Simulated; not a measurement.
# NbN2: the cost of one run

Program: an electronic-structure code. Level of theory: DFT PBEsol, scalar-relativistic, plane waves, PAW. These are calculated values, not measurements.

## Step 1: Starting point

Symmetry: C2/m, No. 12, monoclinic system. Conventional cell: a = 7.265 Å, b = 2.902 Å, c = 6.081 Å, α = 90.00°, β = 118.56°, γ = 90.00°. Nb (site symmetry m) is surrounded by 8 N at 2.12 to 2.25 Å. N (site symmetry m) has 5 Nb at 2.12 to 2.25 Å and 1 N at 2.15 Å as nearest neighbours. Around N (site symmetry m) lie 1 N at 1.34 Å.

Coordinates:

```
CELL_PARAMETERS angstrom
3.63247 -1.45110 0.02195
3.63247 1.45110 0.02195
-2.93909 0.00000 5.32310
ATOMIC_POSITIONS crystal
Nb 0.17806 0.17806 0.21382
Nb 0.82194 0.82194 0.78618
N 0.41599 0.41599 0.10536
N 0.58401 0.58401 0.89464
N 0.89858 0.89858 0.46983
N 0.10142 0.10142 0.53017
```

This is a trial structure built by rule; it need not be a known or stable form of this composition.

It is the result of an earlier relaxation at this level (volume 9.38 Å³/atom; gap on the mesh: none (metal)).

The cell was built by a swap of As by N in NbAs2; it need not be the stable form of this composition.

## Step 2: Tight relaxation for the response runs, with the smearing for a metal

Response functions are second derivatives at a minimum, so forces and stress are first brought close to zero on the mesh and occupations that the response runs use.

Contents of input.yaml:

```yaml
crystal:
  lattice:
    - [3.6324690642, -1.4510959476, 0.0219466818]
    - [3.6324690642, 1.4510959476, 0.0219466818]
    - [-2.9390871525, 0.0, 5.3231015088]
  atoms:
    - { symbol: Nb, position: [0.1780632713, 0.1780632713, 0.2138170024] }
    - { symbol: Nb, position: [0.8219367287, 0.8219367287, 0.7861829976] }
    - { symbol: "N", position: [0.4159932571, 0.4159932571, 0.1053564298] }
    - { symbol: "N", position: [0.5840067429, 0.5840067429, 0.8946435702] }
    - { symbol: "N", position: [0.8985771878, 0.8985771878, 0.4698327029] }
    - { symbol: "N", position: [0.1014228122, 0.1014228122, 0.5301672971] }
basis:
  ecutwfc: 420
kpoints:
  mp_grid: { grid: [14, 14, 8] }
hamiltonian:
  xc: pbesol
scf:
  occupations: { method: fermi_dirac, width: 0.15 }
output:
  forces: true
  stress: true
  eigenvalues: true
relax:
  adjacent_minimum: "off"
  f_tol: 0.001
  max_steps: 60
  cell: { stress_tol: 0.01 }
```

Run with:

```
$ dft run input.yaml --threads 2 --pin off --max-ram 6144MiB --backend cpu --events-out ev --progress --plain --runs-dir out
```

What time and memory should one allow on 2 threads of Intel Xeon Platinum 8488C (Sapphire Rapids), shared host?

About 2.5 min, with a peak of 0.86 GiB.
